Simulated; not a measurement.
**6 CH4 in a periodic box: molecular dynamics**

The plan is to see how the packed molecules move, order and perhaps react. The start is relaxed first. Runs: 300 steps of 0.5 fs under a Langevin thermostat at 500 K; 400 steps of 0.75 fs at constant energy, with velocities drawn for 500 K. The molecules were packed at random to 0.423 g/cm³.

Program: an electronic-structure code. Level of theory: DFT PBE+D3(BJ), plane waves, PAW, scalar-relativistic, no spin polarisation. These are calculated values, not measurements.

### 1 The structure to begin with

The cell holds 30 atoms (C6H24): a = 7.230 Å, b = 7.230 Å, c = 7.230 Å, α = 90.00°, β = 90.00°, γ = 90.00°.

As a file:

```xyz
30
Lattice="7.2304 0.0000 0.0000 0.0000 7.2304 0.0000 0.0000 0.0000 7.2304" Properties=species:S:1:pos:R:3 pbc="T T T"
C     3.8147    0.6644    4.2272
H     2.9205    0.6255    3.6057
H     3.5456    0.4630    5.2637
H     4.2647    1.6541    4.1545
H     4.5279   -0.0849    3.8849
C     5.8805    6.2664    1.5257
H     6.5119    6.9863    2.0457
H     5.2761    5.7226    2.2512
H     6.5069    5.5644    0.9759
H     5.2271    6.7921    0.8300
C     3.2778    5.5044    5.7213
H     3.9105    6.1275    6.3529
H     2.6463    4.8752    6.3479
H     3.9034    4.8754    5.0886
H     2.6511    6.1396    5.0959
C     7.2254    1.2946    0.0859
H     6.9354    2.3176   -0.1519
H     6.8284    0.6191   -0.6713
H     6.8255    1.0213    1.0621
H     8.3124    1.2203    0.1050
C     2.8653    4.1968    1.7768
H     3.3690    3.4859    2.4312
H     3.2984    4.1414    0.7784
H     2.9898    5.2049    2.1713
H     1.8040    3.9550    1.7262
C     5.7211    3.2682    1.6647
H     5.5310    3.6634    2.6623
H     5.4312    2.2184    1.6286
H     6.7820    3.3602    1.4336
H     5.1401    3.8307    0.9344
```

### 2 Preparing the start

Input file input.yaml:

```yaml
accuracy: low
crystal:
  lattice:
    - [7.230427, 0.0, 0.0]
    - [0.0, 7.230427, 0.0]
    - [0.0, 0.0, 7.230427]
  atoms:
    - { symbol: C, position: [0.527589, 0.0918923, 0.5846391] }
    - { symbol: H, position: [0.4039189, 0.086503, 0.4986811] }
    - { symbol: H, position: [0.4903773, 0.0640382, 0.7279973] }
    - { symbol: H, position: [0.5898314, 0.2287749, 0.5745816] }
    - { symbol: H, position: [0.6262282, -0.0117469, 0.5372965] }
    - { symbol: C, position: [0.8132985, 0.8666646, 0.2110133] }
    - { symbol: H, position: [0.9006194, 0.9662364, 0.2829344] }
    - { symbol: H, position: [0.7297117, 0.7914556, 0.3113575] }
    - { symbol: H, position: [0.8999306, 0.7695859, 0.134969] }
    - { symbol: H, position: [0.7229325, 0.9393805, 0.1147922] }
    - { symbol: C, position: [0.4533411, 0.7612839, 0.7912858] }
    - { symbol: H, position: [0.5408388, 0.8474555, 0.8786399] }
    - { symbol: H, position: [0.366, 0.6742603, 0.8779492] }
    - { symbol: H, position: [0.539861, 0.674292, 0.7037711] }
    - { symbol: H, position: [0.3666646, 0.8491279, 0.704783] }
    - { symbol: C, position: [0.999311, 0.1790425, 0.0118868] }
    - { symbol: H, position: [0.9591994, 0.3205369, -0.0210146] }
    - { symbol: H, position: [0.9443986, 0.0856175, -0.0928439] }
    - { symbol: H, position: [0.9440034, 0.1412494, 0.1468863] }
    - { symbol: H, position: [1.1496426, 0.168766, 0.0145193] }
    - { symbol: C, position: [0.3962852, 0.5804327, 0.2457381] }
    - { symbol: H, position: [0.4659541, 0.4821099, 0.3362422] }
    - { symbol: H, position: [0.4561846, 0.5727762, 0.10766] }
    - { symbol: H, position: [0.4134985, 0.7198544, 0.3003036] }
    - { symbol: H, position: [0.2495036, 0.5469902, 0.2387467] }
    - { symbol: C, position: [0.7912519, 0.4520038, 0.2302387] }
    - { symbol: H, position: [0.7649678, 0.5066613, 0.3682019] }
    - { symbol: H, position: [0.7511621, 0.3068143, 0.2252465] }
    - { symbol: H, position: [0.9379774, 0.4647326, 0.1982745] }
    - { symbol: H, position: [0.7109001, 0.5298072, 0.129232] }
basis:
  ecutwfc: 420.0
kpoints:
  mp_grid: { grid: [1, 1, 1] }
hamiltonian:
  xc: pbe
  dispersion: d3bj
scf:
  occupations: { method: fermi_dirac, width: 0.05 }
  lower_state_search: "off"
relax:
  f_tol: 0.3
  max_steps: 15
  adjacent_minimum: "off"
```

Launch:

```sh
dft run input.yaml --threads 1 --pin off --max-ram 3072MiB --backend cpu --events-out ev --progress --plain --runs-dir out
```

The log of the run (excerpt; [...] marks lines left out):

```text
Warning: RAYON_NUM_THREADS=1 ignored (pool sized by the plan → 1); use --threads N
[...]
Pseudopotentials: kind: paw
Pseudopotential: C, paw, valence charge 4, recommended cutoff 420 eV (normal), C.paw
Pseudopotential: H, paw, valence charge 1, recommended cutoff 420 eV (normal), H.paw
Functional definition: PBE
[...]
Crystal: 30 atoms, lattice volume = 378.000 Å³
Basis set: ecut = 420 eV, 7249 PW (Γ), exchange–correlation on 100×100×100 points (8 copies of the dense FFT grid, shifted against one another)
Bands: 54, of which v1, the nominal top of the filled ones, is band 24 counted from 1 (23 counted from 0)
Symmetry: 1 space group operations
Space group: P1 (ITA 1), of the structure as read, at distance tolerance 7.2e-5 Å
k-points: 1
[...]
SCF iter   1: F=—  HF=-1893.449730 eV  |F-HF|=—  |Δ(HF+E_count)|=         —  Δρ=2.57e-3  dr2=4.01e-2  ethr=1.77e-3  ⟨swp⟩=6.0  Hψ=273  notcnv=0  defer=17
[...]
relax step   1: F+E_penalty+E_count = -1893.46031120 eV  Δ(F+E_penalty+E_count) = +0.000e0 eV  max|allowed force component| = 6.199e-1 eV/Å  Δτ_max = 0.0000 Å  (6 SCF iters, dr2 threshold 1.00e-4 eV, accepted)
[...]
relax step   2: F+E_penalty+E_count = -1894.01092859 eV  Δ(F+E_penalty+E_count) = -5.506e-1 eV  max|allowed force component| = 1.988e-1 eV/Å  Δτ_max = 0.1971 Å  (7 SCF iters, accepted)
[...]
relax step   3: F+E_penalty+E_count = -1894.34975056 eV  Δ(F+E_penalty+E_count) = -3.388e-1 eV  max|allowed force component| = 3.093e-1 eV/Å  Δτ_max = 0.1946 Å  (7 SCF iters, accepted)
[...]
SCF iter   1: F=—  HF=-1894.788407 eV  |F-HF|=—  |Δ(HF+E_count)|=         —  Δρ=2.34e-2  dr2=1.06e0  ethr=2.20e-3  ⟨swp⟩=1.0  Hψ=254  notcnv=0  defer=17
```

### 3 The log goes on: start relaxed

The log, continued:

```text
preconditioner: auto → Resta (q_TF=auto, 1.934 Å⁻¹)  ε∞=1.8  [insulator: Δε(μ)=6.994 eV  Ē_g=14.466 eV  σ=0.050 eV  W_gap=1.00  n_scr=32 (ndim 8)  ℏωp=13.2 eV  f_vac=0.320  D(μ)=0.00/eV (n_scr^D=0)  ε∞_Penn≈1.8]
SCF iter   2: F=—  HF=-1894.569815 eV  |F-HF|=—  |Δ(HF+E_count)|=   2.19e-1  Δρ=1.08e-2  dr2=1.80e-1  ethr=2.20e-3  ⟨swp⟩=3.0  Hψ=60  notcnv=0  defer=17
SCF iter   3: F=—  HF=-1894.552120 eV  |F-HF|=—  |Δ(HF+E_count)|=   1.77e-2  Δρ=1.24e-3  dr2=2.74e-3  ethr=3.75e-4  ⟨swp⟩=2.0  Hψ=60  notcnv=0  defer=21
SCF iter   4: F=—  HF=-1894.552842 eV  |F-HF|=—  |Δ(HF+E_count)|=   7.23e-4  Δρ=3.42e-4  dr2=4.92e-4  ethr=5.72e-6  ⟨swp⟩=2.0  Hψ=56  notcnv=0  defer=21
SCF iter   5: F=—  HF=-1894.552721 eV  |F-HF|=—  |Δ(HF+E_count)|=   1.21e-4  Δρ=6.65e-5  dr2=2.48e-5  ethr=1.03e-6  ⟨swp⟩=2.0  Hψ=54  notcnv=0  defer=21
SCF iter   6: F=—  HF=-1894.552708 eV  |F-HF|=—  |Δ(HF+E_count)|=   1.33e-5  Δρ=1.49e-5  dr2=9.97e-7  ethr=5.16e-8  ⟨swp⟩=2.0  Hψ=71  notcnv=0  defer=21
SCF iter   7: F=-1894.552707 eV  HF=-1894.552707 eV  |F-HF|=4.55e-8  |Δ(HF+E_count)|=   2.15e-7  Δρ=3.99e-6  dr2=7.11e-8  ethr=2.08e-10  ⟨swp⟩=5.0  Hψ=148  notcnv=0
SCF 4 converged in 7 iterations: F = -1894.552707 eV  dr2 = 7.11e-8
relax step   4: F+E_penalty+E_count = -1894.55270736 eV  Δ(F+E_penalty+E_count) = -2.030e-1 eV  max|allowed force component| = 2.512e-1 eV/Å  Δτ_max = 0.2000 Å  (7 SCF iters, accepted)
iter 1 solved again at ethr=1.82e-3 eV; its pass at ethr=3.10e-3 eV (dr2=8.72e-1 eV) is discarded
SCF iter   1: F=—  HF=-1894.880635 eV  |F-HF|=—  |Δ(HF+E_count)|=         —  Δρ=2.20e-2  dr2=9.33e-1  ethr=1.82e-3  ⟨swp⟩=1.0  Hψ=214  notcnv=0  defer=17
preconditioner: auto → Resta (q_TF=auto, 1.934 Å⁻¹)  ε∞=1.8  [insulator: Δε(μ)=7.058 eV  Ē_g=14.447 eV  σ=0.050 eV  W_gap=1.00  n_scr=32 (ndim 8)  ℏωp=13.2 eV  f_vac=0.309  D(μ)=0.00/eV (n_scr^D=0)  ε∞_Penn≈1.8]
SCF iter   2: F=—  HF=-1894.693623 eV  |F-HF|=—  |Δ(HF+E_count)|=   1.87e-1  Δρ=1.00e-2  dr2=1.55e-1  ethr=1.82e-3  ⟨swp⟩=3.0  Hψ=60  notcnv=0  defer=17
SCF iter   3: F=—  HF=-1894.679857 eV  |F-HF|=—  |Δ(HF+E_count)|=   1.38e-2  Δρ=1.24e-3  dr2=2.66e-3  ethr=3.23e-4  ⟨swp⟩=2.0  Hψ=60  notcnv=0  defer=21
SCF iter   4: F=—  HF=-1894.680346 eV  |F-HF|=—  |Δ(HF+E_count)|=   4.89e-4  Δρ=3.23e-4  dr2=4.22e-4  ethr=5.55e-6  ⟨swp⟩=2.0  Hψ=57  notcnv=0  defer=21
SCF iter   5: F=—  HF=-1894.680247 eV  |F-HF|=—  |Δ(HF+E_count)|=   9.94e-5  Δρ=6.38e-5  dr2=2.09e-5  ethr=8.80e-7  ⟨swp⟩=2.0  Hψ=55  notcnv=0  defer=21
SCF iter   6: F=—  HF=-1894.680244 eV  |F-HF|=—  |Δ(HF+E_count)|=   2.86e-6  Δρ=1.43e-5  dr2=1.24e-6  ethr=4.36e-8  ⟨swp⟩=2.0  Hψ=71  notcnv=0  defer=21
SCF iter   7: F=-1894.680244 eV  HF=-1894.680244 eV  |F-HF|=2.81e-8  |Δ(HF+E_count)|=   1.70e-7  Δρ=4.52e-6  dr2=6.12e-8  ethr=2.08e-10  ⟨swp⟩=5.0  Hψ=148  notcnv=0
SCF 5 converged in 7 iterations: F = -1894.680244 eV  dr2 = 6.12e-8
relax step   5: F+E_penalty+E_count = -1894.68024386 eV  Δ(F+E_penalty+E_count) = -1.275e-1 eV  max|allowed force component| = 2.553e-1 eV/Å  Δτ_max = 0.1926 Å  (7 SCF iters, accepted)
SCF converged after 7 iterations
Free energy (F): -1894.680244 eV
Harris-Foulkes:  -1894.680244 eV  (|F-HF|=2.81e-8)
Internal energy: -1894.680244 eV  (E = F + TS)
E sigma→0 (E₀):  -1894.680244 eV
Fermi energy:    -2.573194 eV
--- Per-component energies (eV) ---
  E_band       = -419.896808
  E_kinetic    = 880.404680
  E_local      = -2462.727008  (includes V_loc(G=0)·N_el)
  E_nonlocal   = 203.756832
  E_hartree    = 827.023769
  E_xc         = -505.579939
  E_vxc        = -636.341682  (∫ρ·V_xc dr)
  E_paw        = -610.725104  (= ΣΔE_a)
  E_vpaw       = -59.004047  (= ΣTr[D̂ρ^β])
  E_aug_tail   = -0.033574  (compensation charges beyond the density's cutoff)
  E_ewald      = -225.995805
  E_disp       = -0.804096  (pairwise vdW)
  E_smearing   = -0.000000  (= −TS)
  E_closure    = 0.000000  (closes the sum)
  Σ components = -1894.680244   (vs F -1894.680244, Δ=0.00e0)
--- Forces (eV/Å), atoms counted from 1 ---
  atom   1  C      0.04909366    -0.07647307    -0.08693752
  atom   2  H      0.08959285     0.03612598     0.05678176
  atom   3  H     -0.01299746     0.02344540     0.03401930
  atom   4  H     -0.01943095    -0.01708669     0.00518610
  atom   5  H     -0.09639003     0.14269367     0.04516164
  atom   6  C     -0.03275166    -0.00504111    -0.06799439
  atom   7  H      0.02685524     0.03635673     0.03858736
  atom   8  H     -0.01180666     0.00495427     0.00917159
  atom   9  H     -0.00253164     0.01754222    -0.00254939
  atom  10  H      0.04366628    -0.01806057     0.04308288
  atom  11  C      0.17820771    -0.06728447     0.14036188
  atom  12  H     -0.15391064    -0.19610146    -0.18766300
  atom  13  H      0.10930291     0.11021195    -0.11157797
  atom  14  H     -0.14136014     0.09519148     0.15837069
  atom  15  H     -0.03133667    -0.02653397    -0.00204971
  atom  16  C      0.03465781    -0.12020782    -0.05081676
  atom  17  H      0.02431617     0.03943152    -0.06298589
  atom  18  H      0.07660581     0.07681844     0.03571811
  atom  19  H      0.05230029    -0.00040659    -0.08248290
  atom  20  H     -0.02790981     0.01528195    -0.06153995
  atom  21  C      0.03511871    -0.11333537     0.04025679
  atom  22  H     -0.14771356     0.23175650    -0.16811004
  atom  23  H     -0.16143171     0.02246778     0.19667013
  atom  24  H     -0.04482109    -0.14797867    -0.00676249
  atom  25  H      0.16050220     0.02894272     0.01642462
  atom  26  C      0.06160854     0.06656863    -0.04937898
  atom  27  H      0.07098647    -0.08771563    -0.13841788
  atom  28  H      0.03083560     0.10734266    -0.00501675
  atom  29  H     -0.25528495    -0.01522343     0.06420799
  atom  30  H      0.09596831    -0.16367019     0.20032511
  max |Σ_I F_I| component: 5.84e-5 eV/Å
--- Relaxed structure (5 steps of the walk, 5 accepted, 0 SCFs on fresh bases) ---
  F+E_penalty+E_count = -1894.68024386 eV   max|allowed force component| = 2.553e-1 eV/Å
  atoms:
    - { symbol: C, position: [0.5340737474453368, 0.1360947908881514, 0.5909235861994528] }
    - { symbol: H, position: [0.412204412083486, 0.12329165774382231, 0.5008903172482577] }
    - { symbol: H, position: [0.4905917544458229, 0.12673669578299404, 0.7354945319814871] }
    - { symbol: H, position: [0.6022094099016767, 0.2688286131400187, 0.5664923609750089] }
    - { symbol: H, position: [0.6309271491160962, 0.022960453482488003, 0.5602651107666772] }
    - { symbol: C, position: [0.8151117343602643, 0.8812201389040865, 0.22337312342298263] }
    - { symbol: H, position: [0.8974725175664778, 0.9743489660552168, 0.30913892332491427] }
    - { symbol: H, position: [0.7268381724720708, 0.7960001450298338, 0.3113328962367784] }
    - { symbol: H, position: [0.907587106890273, 0.7922176844304526, 0.1433934573196577] }
    - { symbol: H, position: [0.7289919723968079, 0.9621329124260783, 0.1284784028730961] }
    - { symbol: C, position: [0.4366505248340617, 0.7290507390173766, 0.7857434614865243] }
    - { symbol: H, position: [0.5105455433032144, 0.8093847685649849, 0.8925551834887918] }
    - { symbol: H, position: [0.35393855759219545, 0.619877302793016, 0.8520365237532074] }
    - { symbol: H, position: [0.5377923944618022, 0.6665590579723684, 0.6902344279335023] }
    - { symbol: H, position: [0.34586253302852504, 0.8218274049151766, 0.7084036008418004] }
    - { symbol: C, position: [1.051836033896485, 0.18072735309049962, -0.06119624695932893] }
    - { symbol: H, position: [1.0034270437652364, 0.3198347204200128, -0.09545655061347048] }
    - { symbol: H, position: [0.9912703040520939, 0.0800971597715707, -0.15764416998016012] }
    - { symbol: H, position: [1.0078884445527743, 0.14678405890057836, 0.07939177523182417] }
    - { symbol: H, position: [1.2031687654586198, 0.1750040946780848, -0.06887690698642503] }
    - { symbol: C, position: [0.35047428812785786, 0.5916120251850562, 0.27619744912427246] }
    - { symbol: H, position: [0.393869583938684, 0.4912499877685594, 0.3826940572364327] }
    - { symbol: H, position: [0.4212828874940613, 0.5585348956284839, 0.14587714633136725] }
    - { symbol: H, position: [0.38913032706649153, 0.7324186010694591, 0.3191028947059963] }
    - { symbol: H, position: [0.20008132634851744, 0.5847935084514089, 0.25684749846073507] }
    - { symbol: C, position: [0.7926033947656035, 0.41250268817477065, 0.2597814202612409] }
    - { symbol: H, position: [0.7514511848353592, 0.4893472910133577, 0.3842697898964019] }
    - { symbol: H, position: [0.7297754710430232, 0.2750837998166875, 0.26280865274980375] }
    - { symbol: H, position: [0.9440374007039424, 0.3998819510778714, 0.254690399937538] }
    - { symbol: H, position: [0.7442893140531391, 0.48819553380753405, 0.1367659827516329] }
```

Wall time 9.8 s (1 thread of Arm Neoverse V1, shared host); peak memory 0.36 GiB.

Step by step:

```csv
step,energy from step 1 (eV/cell),largest force component (eV/Å)
1,0.0000,0.6199
2,-0.5506,0.1988
3,-0.8894,0.3093
4,-1.0924,0.2512
5,-1.2199,0.2553
```

Step 1 is the start.

Largest move: H20, 0.72 Å.

[end of part 1 of 3]
